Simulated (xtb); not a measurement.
# C2H4AlFSi (SMILES [F][Al]1[CH]=[C]1[SiH3]): GFN0-xTB, part 2 of 2

xtb 6.7.1 later snapshot. The steps go on from the part before.

**3. C2H3AlFSi: a geometry optimisation at GFN0-xTB**

Contents of detailed.inp:

```
$chrg 0
$spin 1
$end
```

Contents of coord:

```
$coord
      5.188809992997     -5.080169638093     -0.700275810003  f
      3.385312071438     -2.542569808900     -0.456841290628  al
      2.604968565535      0.992635338743     -0.284857316026  c
      0.402908507031     -0.468463106295     -0.061000359303  c
     -2.920344958474      0.778737238697      0.355948812835  si
      2.583841427462      3.053570650260     -0.218301161917  h
     -4.397468281049     -1.122157167325      1.721351526922  h
     -4.008071315809      1.241058735087     -2.149582364023  h
$end
```

Command:

```sh
$ xtb coord --gfn 0 -o --input detailed.inp > run.log
```

The log of the run:

```text
* xtb version 6.7.1
   ID    Z sym.   atoms
    1    9 f      1
    2   13 al     2
    3    6 c      3, 4
    4   14 si     5
    5    1 h      6-8

           -------------------------------------------------
          |                Calculation Setup                |
           -------------------------------------------------

          program call               : xtb coord --gfn 0 -o --input detailed.inp
          coordinate file            : coord
          omp threads                :                     1

           -------------------------------------------------
          |                 G F N 0 - x T B                 |
           -------------------------------------------------

      * Hamiltonian:
        H0-scaling (s, p, d)           2.000000    2.486800    2.270000
        zeta-weighting                 1.000000
      * Dispersion:
        s8                             2.850000
        a1                             0.800000
        a2                             4.600000
        s9                             0.000000
      * Repulsion:
        kExp                           1.500000
        rExp                           1.000000
      * Coulomb:
        alpha                          0.000000
        third order                    atomic
        anisotropic                    false
      * Polar bond correction:
        rad-shift                      0.053700
        strength                      -0.012900
        en-exp                         3.484700
        en-scale                       0.509700

          ...................................................
          :                      SETUP                      :
          :.................................................:
          :  # basis functions                  38          :
          :  # atomic orbitals                  36          :
          :  # shells                           18          :
          :  # electrons                        25          :
          :  electronic temp.          300.0000000     K    :
          :  accuracy                    1.0000000          :
          :  -> integral cutoff          0.2500000E+02      :
          :  -> integral neglect         0.1000000E-07      :
          ...................................................
  Checking positiv definite overlap ...  done.

         #    Occupation            Energy/Eh            Energy/eV
      -------------------------------------------------------------
         1        2.0000           -0.8300344             -22.5864
       ...           ...                  ...                  ...
         7        2.0000           -0.4570746             -12.4376
         8        2.0000           -0.4562944             -12.4164
         9        2.0000           -0.4448232             -12.1043
[... 8 lines of this table left out ...]
        18                         -0.1586192              -4.3162
       ...                                ...                  ...
        36                          1.2219387              33.2506
      -------------------------------------------------------------
                  HL-Gap            0.0200160 Eh            0.5447 eV
             Fermi-level            0.0000000 Eh            0.0000 eV

 EHT (total)                   0 d,  0 h,  0 min,  0.003 sec
 EHT setup                      ...        0 min,  0.000 sec (  2.150%)
 Coordination number            ...        0 min,  0.000 sec (  0.778%)
 EEQ model density              ...        0 min,  0.000 sec (  0.983%)
 D4 Dispersion                  ...        0 min,  0.000 sec (  3.472%)
 Integral evaluation            ...        0 min,  0.001 sec ( 27.549%)
 Cholesky factorization         ...        0 min,  0.000 sec (  1.830%)
 Zeroth order Hamiltonian       ...        0 min,  0.000 sec ( 14.646%)
 Gradient calculation           ...        0 min,  0.001 sec ( 42.667%)

         :::::::::::::::::::::::::::::::::::::::::::::::::::::
         ::                     SUMMARY                     ::
         :::::::::::::::::::::::::::::::::::::::::::::::::::::
         :: total energy             -12.737549025134 Eh    ::
         :: gradient norm              0.038647205987 Eh/a0 ::
         :: HOMO-LUMO gap              0.544663672365 eV    ::
         ::.................................................::
         :: H0 energy                -12.746065504173 Eh    ::
         :: repulsion energy           0.119724857246 Eh    ::
         :: electrostat energy        -0.109186754934 Eh    ::
         :: -> Gsolv                   0.000000000000 Eh    ::
         ::    -> Gsasa                0.000000000000 Eh    ::
         ::    -> Gshift               0.000000000000 Eh    ::
         :: dispersion energy         -0.002021623274 Eh    ::
         :: short-range corr.         -0.000000000000 Eh    ::
         :: add. restraining           0.000000000000 Eh    ::
         :: total charge              -0.000000000000 e     ::
         :::::::::::::::::::::::::::::::::::::::::::::::::::::

      -----------------------------------------------------------
     |                   =====================                   |
     |                        A N C O P T                        |
     |                   =====================                   |
     |               Approximate Normal Coordinate               |
     |                Rational Function Optimizer                |
      -----------------------------------------------------------

[... 11 lines left out ...]
          :   energy convergence         0.5000000E-05 Eh   :
          :   grad. convergence          0.1000000E-02 Eh/α :
[... 20 lines left out ...]
 * total energy  :   -12.7375490 Eh     change        0.0000000E+00 Eh
[... 8 lines left out ...]
 * total energy  :   -12.7407646 Eh     change       -0.3215533E-02 Eh
[... 8 lines left out ...]
 * total energy  :   -12.7478388 Eh     change       -0.7074285E-02 Eh
[... 8 lines left out ...]
 * total energy  :   -12.7482673 Eh     change       -0.4284380E-03 Eh
[... 8 lines left out ...]
 * total energy  :   -12.7519365 Eh     change       -0.3669267E-02 Eh
[... 8 lines left out ...]
 * total energy  :   -12.7526517 Eh     change       -0.7152003E-03 Eh
[... 8 lines left out ...]
 * total energy  :   -12.7534152 Eh     change       -0.7634998E-03 Eh
[... 8 lines left out ...]
 * total energy  :   -12.7544816 Eh     change       -0.1066368E-02 Eh
[... 8 lines left out ...]
 * total energy  :   -12.7551114 Eh     change       -0.6297742E-03 Eh
[... 8 lines left out ...]
 * total energy  :   -12.7553158 Eh     change       -0.2044107E-03 Eh
[... 8 lines left out ...]
 * total energy  :   -12.7555002 Eh     change       -0.1844206E-03 Eh
[... 8 lines left out ...]
 * total energy  :   -12.7557908 Eh     change       -0.2905894E-03 Eh
[... 8 lines left out ...]
 * total energy  :   -12.7560365 Eh     change       -0.2457188E-03 Eh
[... 8 lines left out ...]
 * total energy  :   -12.7562697 Eh     change       -0.2332054E-03 Eh
[... 8 lines left out ...]
 * total energy  :   -12.7564389 Eh     change       -0.1691378E-03 Eh
[... 8 lines left out ...]
 * total energy  :   -12.7565144 Eh     change       -0.7552457E-04 Eh
[... 8 lines left out ...]
 * total energy  :   -12.7565547 Eh     change       -0.4035120E-04 Eh
[... 8 lines left out ...]
 * total energy  :   -12.7565756 Eh     change       -0.2085250E-04 Eh
[... 8 lines left out ...]
 * total energy  :   -12.7565908 Eh     change       -0.1524759E-04 Eh
[... 8 lines left out ...]
 * total energy  :   -12.7566218 Eh     change       -0.3098607E-04 Eh
[... 19 lines left out ...]
 * total energy  :   -12.7566696 Eh     change       -0.4774956E-04 Eh
[... 8 lines left out ...]
 * total energy  :   -12.7567085 Eh     change       -0.3894045E-04 Eh
[... 8 lines left out ...]
 * total energy  :   -12.7567261 Eh     change       -0.1753255E-04 Eh
[... 8 lines left out ...]
 * total energy  :   -12.7567349 Eh     change       -0.8845877E-05 Eh
[... 8 lines left out ...]
 * total energy  :   -12.7567552 Eh     change       -0.2029405E-04 Eh
[... 8 lines left out ...]
 * total energy  :   -12.7567695 Eh     change       -0.1426341E-04 Eh
[... 8 lines left out ...]
 * total energy  :   -12.7567751 Eh     change       -0.5620483E-05 Eh
[... 8 lines left out ...]
 * total energy  :   -12.7567823 Eh     change       -0.7177342E-05 Eh
[... 8 lines left out ...]
 * total energy  :   -12.7567847 Eh     change       -0.2437808E-05 Eh
[... 4 lines left out ...]
   *** GEOMETRY OPTIMIZATION CONVERGED AFTER 29 ITERATIONS ***
[... 2 lines left out ...]
 total energy gain   :        -0.0192357 Eh      -12.0706 kcal/mol
[... 15 lines left out ...]
 final structure:
[... 35 lines left out ...]
          |                Final Singlepoint                |
[... 31 lines left out ...]
 EHT (total)                   0 d,  0 h,  0 min,  0.003 sec
 EHT setup                      ...        0 min,  0.000 sec (  1.639%)
 Coordination number            ...        0 min,  0.000 sec (  0.468%)
 EEQ model density              ...        0 min,  0.000 sec (  0.867%)
 D4 Dispersion                  ...        0 min,  0.000 sec (  2.984%)
 Integral evaluation            ...        0 min,  0.001 sec ( 28.311%)
 Cholesky factorization         ...        0 min,  0.000 sec (  0.857%)
 Zeroth order Hamiltonian       ...        0 min,  0.000 sec ( 13.080%)
 Gradient calculation           ...        0 min,  0.001 sec ( 46.884%)

         :::::::::::::::::::::::::::::::::::::::::::::::::::::
         ::                     SUMMARY                     ::
         :::::::::::::::::::::::::::::::::::::::::::::::::::::
         :: total energy             -12.756784696825 Eh    ::
         :: gradient norm              0.000567871003 Eh/a0 ::
         :: HOMO-LUMO gap              0.890327314944 eV    ::
         ::.................................................::
         :: H0 energy                -12.770987625495 Eh    ::
         :: repulsion energy           0.129028161129 Eh    ::
         :: electrostat energy        -0.112782061794 Eh    ::
         :: -> Gsolv                   0.000000000000 Eh    ::
         ::    -> Gsasa                0.000000000000 Eh    ::
         ::    -> Gshift               0.000000000000 Eh    ::
         :: dispersion energy         -0.002043170665 Eh    ::
         :: short-range corr.         -0.000000000000 Eh    ::
         :: add. restraining           0.000000000000 Eh    ::
         :: total charge               0.000000000000 e     ::
         :::::::::::::::::::::::::::::::::::::::::::::::::::::

           -------------------------------------------------
          |                Property Printout                |
           -------------------------------------------------

    * Orbital Energies and Occupations

         #    Occupation            Energy/Eh            Energy/eV
      -------------------------------------------------------------
         1        2.0000           -0.8300005             -22.5855
         2        2.0000           -0.6224294             -16.9372
         3        2.0000           -0.5982321             -16.2787
[... 20 lines of this table left out ...]
        24                         -0.0923399              -2.5127
       ...                                ...                  ...
        36                          1.4261911              38.8086
      -------------------------------------------------------------
                  HL-Gap            0.0327189 Eh            0.8903 eV
             Fermi-level            0.0000000 Eh            0.0000 eV

     #   Z          covCN         q      C6AA      α(0)
     1   9          0.672    -0.259    11.927     3.980
     2  13          2.362     0.376   147.075    24.357
     3   6          2.757    -0.227    35.929     9.784
[... 4 lines of this table left out ...]
     8   1          0.927    -0.114     6.066     3.851

 Mol. C6AA /au·bohr⁶  :       2245.166011
 Mol. C8AA /au·bohr⁸  :     112671.541806
 Mol. α(0) /au        :         88.058775

Wiberg/Mayer (AO) data.
largest (>0.10) Wiberg bond orders for each atom

 ---------------------------------------------------------------------------
     #   Z sym  total        # sym  WBO       # sym  WBO       # sym  WBO
 ---------------------------------------------------------------------------
     1   9      1.061 --     2      1.018
     2  13      2.990 --     3      1.035     1      1.018     4      0.846
     3   6      3.575 --     4      1.309     2      1.035     6      0.981
                             5      0.228
     4   6      3.641 --     5      1.423     3      1.309     2      0.846
     5  14      3.571 --     4      1.423     8      0.915     7      0.911
                             3      0.228
     6   1      1.001 --     3      0.981
     7   1      0.945 --     5      0.911
     8   1      0.945 --     5      0.915
 ---------------------------------------------------------------------------

Topologies differ in total number of bonds
Writing topology from bond orders to xtbtopo.mol

 dipole moment from electron density (au)
     X       Y       Z
  -1.2982  -0.4319   1.3176  total (Debye):    4.828

           -------------------------------------------------
          |                Geometry Summary                 |
           -------------------------------------------------

      molecular mass/u    :      101.1107344
   center of mass at/Å    :        0.7872122      -0.7734399      -0.0395556
  moments of inertia/u·Å² :        0.4231880E+02   0.3730739E+03   0.4099004E+03
rotational constants/cm⁻¹ :        0.3983486E+00   0.4518578E-01   0.4112616E-01

 * 7 selected distances

     #   Z          #   Z                                           value/Å
     1   9          2  13                                         1.6533450
     2  13          3   6                                         1.8679944
     2  13          4   6                                         1.9296044 (max)
     4   6          5  14                                         1.7742639
     3   6          6   1                                         1.0911455 (min)
     5  14          7   1                                         1.4221083
     5  14          8   1                                         1.4212834

 * 5 distinct bonds (by element types)

   Z      Z             #   av. dist./Å        max./Å        min./Å
   1 H    6 C           1     1.0911455     1.0911455     1.0911455
   6 C   13 Al          2     1.8987994     1.9296044     1.8679944
   9 F   13 Al          1     1.6533450     1.6533450     1.6533450
   1 H   14 Si          2     1.4216959     1.4221083     1.4212834
   6 C   14 Si          1     1.7742639     1.7742639     1.7742639

optimized geometry written to: xtbopt.coord

           -------------------------------------------------
          | TOTAL ENERGY              -12.756784696825 Eh   |
          | GRADIENT NORM               0.000567871003 Eh/α |
          | HOMO-LUMO GAP               0.890327314944 eV   |
           -------------------------------------------------

------------------------------------------------------------------------
------------------------------------------------------------------------
 total:
 * wall-time:     0 d,  0 h,  0 min,  0.097 sec
 *  cpu-time:     0 d,  0 h,  0 min,  0.095 sec
 * ratio c/w:     0.980 speedup
 SCF:
 * wall-time:     0 d,  0 h,  0 min,  0.003 sec
 *  cpu-time:     0 d,  0 h,  0 min,  0.003 sec
 * ratio c/w:     0.994 speedup
 ANC optimizer:
 * wall-time:     0 d,  0 h,  0 min,  0.083 sec
 *  cpu-time:     0 d,  0 h,  0 min,  0.081 sec
 * ratio c/w:     0.977 speedup
```

Standard error:

```text
normal termination of xtb
```

It took 0.11 s on 1 thread of Arm Neoverse N1, shared host.

The path in brief:

```
step  energy from the first frame kept (eV)
   0                                 0.0000
   2                                -0.2800
   4                                -0.3915
   6                                -0.4317
   8                                -0.4779
  10                                -0.4885
  12                                -0.5031
  14                                -0.5140
  16                                -0.5172
  18                                -0.5182
  20                                -0.5203
  22                                -0.5218
  24                                -0.5226
  26                                -0.5232
  28                                -0.5234
```

After the run. Bond lengths: F1–Al2 1.653 Å, Al2–C3 1.868 Å, Al2–C4 1.930 Å, C3–C4 1.524 Å, C4–Si5 1.774 Å, C3–H6 1.091 Å, Si5–H7 1.422 Å, Si5–H8 1.421 Å. Some angles: F1–Al2–C3 147.4°, F1–Al2–C4 145.4°, C3–Al2–C4 47.3°, Al2–C3–C4 68.5°, Al2–C4–C3 64.2°, Al2–C4–Si5 173.7°, C3–C4–Si5 122.0°, Al2–C3–H6 175.3°, C4–C3–H6 116.0°, C4–Si5–H7 120.0°.

**4. The H atom: a single-point energy at GFN0-xTB**

Contents of .CHRG:

```
0
```

Contents of .UHF:

```
1
```

Contents of mol.coord:

```
$coord
     -2.839974906394      3.147338860564      1.793595756666  h
$end
```

Command:

```sh
$ xtb mol.coord --gfn 0 --sp > run.log
```

The log of the run (excerpt; [...] marks lines left out):

```text
* xtb version 6.7.1
[...]
          :  # basis functions                   2          :
[...]
          :  # electrons                         1          :
[...]
 Zeroth order Hamiltonian       ...        0 min,  0.000 sec ( 28.125%)
[...]
         ::                     SUMMARY                     ::
         :::::::::::::::::::::::::::::::::::::::::::::::::::::
         :: total energy              -0.438138811313 Eh    ::
         :: gradient norm              0.000000000000 Eh/a0 ::
         :: HOMO-LUMO gap              9.116254400000 eV    ::
         ::.................................................::
         :: H0 energy                 -0.438138811313 Eh    ::
         :: repulsion energy           0.000000000000 Eh    ::
         :: electrostat energy        -0.000000000000 Eh    ::
         :: -> Gsolv                   0.000000000000 Eh    ::
         ::    -> Gsasa                0.000000000000 Eh    ::
         ::    -> Gshift               0.000000000000 Eh    ::
         :: dispersion energy          0.000000000000 Eh    ::
         :: short-range corr.          0.000000000000 Eh    ::
         :: add. restraining           0.000000000000 Eh    ::
         :: total charge              -0.000000000000 e     ::
         :::::::::::::::::::::::::::::::::::::::::::::::::::::
[...]
         1        1.0000           -0.4381388             -11.9224 (HOMO)
         2                         -0.1031226              -2.8061 (LUMO)
[...]
     #   Z          covCN         q      C6AA      α(0)
     1   1          0.000    -0.000     7.620     5.048
 Mol. C6AA /au·bohr⁶  :          7.620475
 Mol. C8AA /au·bohr⁸  :         92.118965
 Mol. α(0) /au        :          5.047619
[...]
     #   Z sym  total        # sym  WBO       # sym  WBO       # sym  WBO
 ---------------------------------------------------------------------------
     1   1      0.000
 ---------------------------------------------------------------------------
 dipole moment from electron density (au)
     X       Y       Z
   0.0000  -0.0000  -0.0000  total (Debye):    0.000
[...]
          | TOTAL ENERGY               -0.438138811313 Eh   |
          | GRADIENT NORM               0.000000000000 Eh/α |
          | HOMO-LUMO GAP               9.116254400000 eV   |
           -------------------------------------------------
[...]
```

Standard error:

```text
normal termination of xtb
```

It took 0.027 s on 1 thread of Arm Neoverse N1, shared host.

**5. Summary of results**

This closing draws on all 2 parts.

Level: GFN0-xTB.

| quantity | value |
| --- | --- |
| run 1, GFN0-xTB: total energy at the end | -13.38353 Eh |
| run 1, GFN0-xTB: dipole moment | 5.72 D |
| run 1, GFN0-xTB: HOMO energy | -10.59 eV |
| run 1, GFN0-xTB: LUMO energy | -8.44 eV |
| run 1, GFN0-xTB: HOMO–LUMO gap | 2.15 eV |
| run 1, GFN0-xTB: dispersion energy | -5.75 kJ/mol |
| run 1, GFN0-xTB: mean polarisability (D4 model) | 82.4 bohr³ |
| C2H3AlFSi: total energy at the end | -12.75678 Eh |
| C2H3AlFSi: dipole moment | 4.83 D |
| C2H3AlFSi: HOMO energy (partly filled) | -9.19 eV |
| C2H3AlFSi: LUMO energy | -8.30 eV |
| C2H3AlFSi: dispersion energy | -5.36 kJ/mol |
| C2H3AlFSi: mean polarisability (D4 model) | 88.1 bohr³ |
| H atom: total energy | -0.43814 Eh |
| H atom: dipole moment | 0.00 D |
| H atom: HOMO energy (partly filled) | -11.92 eV |
| H atom: mean polarisability (D4 model) | 5.0 bohr³ |
| dissociation energy into C2H3AlFSi and H (relaxed fragments, no zero-point term) | 5.132 eV |

**Reading.** The method runs without spin polarisation, so open shells lack the exchange term that lowers high spin: such energies come out too high. The dissociation energy into C2H3AlFSi and H (relaxed fragments, no zero-point term) is 5.13 eV (495 kJ/mol). The optimisation (run 1, GFN0-xTB) took 15 steps and changed the energy by -0.064 eV. The optimisation (C2H3AlFSi) took 29 steps and changed the energy by -0.523 eV.
